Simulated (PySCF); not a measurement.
**OBe2 (triplet) with other numerical set-ups**

Aim: see how much the energy and properties of OBe2 (triplet) depend on the numerical set-up.

Computed with PySCF 2.14.0. Level: method and basis as typed in the scripts.

1 further run of the same task is left out (it didn't finish).

### Step 1. The system as given

OBe2 (triplet): 3 atoms, charge 0, spin multiplicity 3.

Bond lengths: O1–Be2 1.378 Å, O1–Be3 1.378 Å. Angles: Be2–O1–Be3 180.0°.

Geometry (Å):

```xyz
3
Be2O
O     0.00000    0.00000    0.00000
Be    1.37800    0.00000    0.00000
Be   -1.37800    0.00000    0.00000
```

### Step 2. The base run

Input file input.py:

```python
from pyscf import gto, scf

mol = gto.M(
    atom='O 0 0 0; Be 1.378 0 0; Be -1.378 0 0',
    basis='sto-3g',
    charge=0,
    spin=2,
    symmetry=True,
    verbose=4,
)
mf = scf.UHF(mol)
mf = mf.density_fit(auxbasis='def2-universal-jkfit')
mf.kernel()
mf.dip_moment()
print('orbital energies (hartree):', [e[max(0, n-3):n+3].round(4) for e, n in zip(mf.mo_energy, mol.nelec)])
```

Run with:

```console
OMP_NUM_THREADS=1 python input.py
```

Its log is not repeated here.

In short: E(SCF) = -102.806517 Eh, 10 cycles, ⟨S²⟩ = 2.016, μ = 0.00 D.

The triplet is typed in the script; nothing here shows that it is the ground state.

### Step 3. Def2-svp

Edit 1 changes basis set: sto-3g → def2-svp.

Changes to input.py since step 2:

```diff
@@ -4,3 +4,3 @@
     atom='O 0 0 0; Be 1.378 0 0; Be -1.378 0 0',
-    basis='sto-3g',
+    basis='def2-svp',
     charge=0,
```

Run with:

```console
OMP_NUM_THREADS=1 python input.py
```

What it wrote, cut to the lines that bear on the results:

```text
[lines on the frontier levels of each cycle are left out]
PySCF version 2.14.0

[INPUT] verbose = 4
[INPUT] num. atoms = 3
[INPUT] num. electrons = 16
[INPUT] charge = 0
[INPUT] spin (= nelec alpha-beta = 2S) = 2
[INPUT] symmetry True subgroup None
[INPUT] Mole.unit = angstrom
[INPUT] Symbol           X                Y                Z      unit          X                Y                Z       unit  Magmom
[INPUT]  1 O      0.000000000000   0.000000000000   0.000000000000 AA    0.000000000000   0.000000000000   0.000000000000 Bohr   0.0
[INPUT]  2 Be     1.378000000000   0.000000000000   0.000000000000 AA    2.604042599651   0.000000000000   0.000000000000 Bohr   0.0
[INPUT]  3 Be    -1.378000000000   0.000000000000   0.000000000000 AA   -2.604042599651   0.000000000000   0.000000000000 Bohr   0.0

nuclear repulsion = 27.6493172614224
point group symmetry = Dooh
symmetry origin: [0. 0. 0.]
symmetry axis x: [0. 1. 0.]
symmetry axis y: [0. 0. 1.]
symmetry axis z: [1. 0. 0.]
num. orbitals of irrep A1g = 9
num. orbitals of irrep E1gx = 3
num. orbitals of irrep E1gy = 3
num. orbitals of irrep A1u = 7
num. orbitals of irrep E1uy = 4
num. orbitals of irrep E1ux = 4
num. orbitals of irrep E2gx = 1
num. orbitals of irrep E2gy = 1
number of shells = 16
number of NR pGTOs = 62
number of NR cGTOs = 32
basis = def2-svp
ecp = {}

******** <class 'pyscf.df.df_jk.DFSymAdaptedUHF'> ********
method = DFSymAdaptedUHF
initial guess = minao
damping factor = 0
level_shift factor = 0
DIIS = <class 'pyscf.scf.diis.CDIIS'>
diis_start_cycle = 1
diis_space = 8
diis_damp = 0
SCF conv_tol = 1e-09
SCF conv_tol_grad = None
SCF max_cycles = 50
direct_scf = False
number electrons alpha = 9  beta = 7
Freeze 0 electrons in irreps []
    16 free electrons in irreps A1g E1gx E1gy A1u E1uy E1ux E2gx E2gy
Set gradient conv threshold to 3.16228e-05
******** <class 'pyscf.df.df.DF'> ********
auxbasis = def2-universal-jkfit
init E= -104.36565693421

cycle= 1 E= -103.945900616955  delta_E= 0.42  |g|= 0.477  |ddm|= 1.55
cycle= 2 E= -104.023806461533  delta_E= -0.0779  |g|= 0.368  |ddm|= 0.708
cycle= 3 E= -104.078150778915  delta_E= -0.0543  |g|= 0.0441  |ddm|= 0.244
cycle= 4 E= -104.08199190386  delta_E= -0.00384  |g|= 0.0116  |ddm|= 0.198
cycle= 5 E= -104.082235702191  delta_E= -0.000244  |g|= 0.00447  |ddm|= 0.0562
cycle= 6 E= -104.08226909543  delta_E= -3.34e-05  |g|= 0.00191  |ddm|= 0.0139
cycle= 7 E= -104.082277686022  delta_E= -8.59e-06  |g|= 0.0006  |ddm|= 0.0052
cycle= 8 E= -104.082278742411  delta_E= -1.06e-06  |g|= 0.000134  |ddm|= 0.00264
cycle= 9 E= -104.082278778987  delta_E= -3.66e-08  |g|= 2e-05  |ddm|= 0.000343
cycle= 10 E= -104.082278779662  delta_E= -6.75e-10  |g|= 3.04e-06  |ddm|= 0.000115
Extra cycle  E= -104.08227877968  delta_E= -1.78e-11  |g|= 1.35e-06  |ddm|= 1.3e-05
converged SCF energy = -104.08227877968  <S^2> = 2.0046836  2S+1 = 3.0031208
Dipole moment(X, Y, Z, Debye): -0.00000, -0.00000,  0.00000
orbital energies (hartree): [array([-0.5178, -0.3179, -0.307 ,  0.0772,  0.0772,  0.1014]), array([-0.6607, -0.5291, -0.5291,  0.0309,  0.0544,  0.1292])]
```

Wall time 1 s (1 thread of Arm Neoverse N1, shared host).

This run: E(SCF) = -104.082279 Eh (-34.7153 eV from the base), 10 cycles, ⟨S²⟩ = 2.005, μ = 0.00 D.

### Step 4. Density fitting weigend

Edit 2 changes density fitting: def2-universal-jkfit → weigend.

Changes to input.py since step 2:

```diff
@@ -11,3 +11,3 @@
 mf = scf.UHF(mol)
-mf = mf.density_fit(auxbasis='def2-universal-jkfit')
+mf = mf.density_fit(auxbasis='weigend')
 mf.kernel()
```

Run with:

```console
OMP_NUM_THREADS=1 python input.py
```

What it wrote, cut to the lines that bear on the results:

```text
[lines on the frontier levels of each cycle are left out]
[... 20 set-up lines left out, the same as in an earlier log ...]
num. orbitals of irrep A1g = 5
num. orbitals of irrep E1gx = 1
num. orbitals of irrep E1gy = 1
num. orbitals of irrep A1u = 4
num. orbitals of irrep E1uy = 2
num. orbitals of irrep E1ux = 2
number of shells = 9
number of NR pGTOs = 45
number of NR cGTOs = 15
basis = sto-3g
[... 17 set-up lines left out, the same as in an earlier log ...]
    16 free electrons in irreps A1g E1gx E1gy A1u E1uy E1ux
[... 2 set-up lines left out, the same as in an earlier log ...]
auxbasis = weigend
init E= -103.088471580335

cycle= 1 E= -102.640735049609  delta_E= 0.448  |g|= 0.423  |ddm|=  1.9
cycle= 2 E= -102.740423848052  delta_E= -0.0997  |g|= 0.327  |ddm|= 0.998
cycle= 3 E= -102.799829180368  delta_E= -0.0594  |g|= 0.045  |ddm|= 0.338
cycle= 4 E= -102.803604736036  delta_E= -0.00378  |g|= 0.0121  |ddm|= 0.166
cycle= 5 E= -102.803926710206  delta_E= -0.000322  |g|= 0.00582  |ddm|= 0.0358
cycle= 6 E= -102.804032523321  delta_E= -0.000106  |g|= 0.00195  |ddm|= 0.0253
cycle= 7 E= -102.804045320867  delta_E= -1.28e-05  |g|= 0.000523  |ddm|= 0.00884
cycle= 8 E= -102.804046209039  delta_E= -8.88e-07  |g|= 6.19e-05  |ddm|= 0.00256
cycle= 9 E= -102.80404621741  delta_E= -8.37e-09  |g|= 5.03e-06  |ddm|= 0.000255
cycle= 10 E= -102.804046217429  delta_E= -1.97e-11  |g|= 1.93e-07  |ddm|= 9.35e-06
Extra cycle  E= -102.804046217429  delta_E=    0  |g|= 6.6e-08  |ddm|= 3.09e-07
converged SCF energy = -102.804046217429  <S^2> = 2.0155645  2S+1 = 3.0103584
Dipole moment(X, Y, Z, Debye): -0.00000,  0.00000,  0.00000
orbital energies (hartree): [array([-0.4179, -0.2801, -0.2656,  0.2129,  0.2129,  0.3369]), array([-0.5652, -0.4436, -0.4436,  0.1873,  0.2129,  0.2936])]
```

It took 1 s on 1 thread of Arm Neoverse N1, shared host.

Outcome: E(SCF) = -102.804046 Eh (+0.0672 eV from the base), 10 cycles, ⟨S²⟩ = 2.016, μ = 0.00 D.

The weigend set is made for the Coulomb term alone, and here it fits exchange too.

### Step 5. Side by side

```
                    run  E(SCF) (hartree)  from base (eV)  cycles  gap, α spin (eV)  SCF dipole (D)  functions
                   base       -102.806517               0      10             13.01            0.00         15
               def2-svp       -104.082279        -34.7153      10             10.45            0.00         32
density fitting weigend       -102.804046         +0.0672      10             13.02            0.00         15
```

Wall time on 1 thread of Arm Neoverse N1, shared host, start-up included: base 1 s; def2-svp 1 s; density fitting weigend 1 s.

What this shows: Of the runs whose energies can be compared, “def2-svp” moves the SCF energy most (-34.715 eV). def2-svp (32 functions) gives an energy 34.72 eV lower than sto-3g (15).
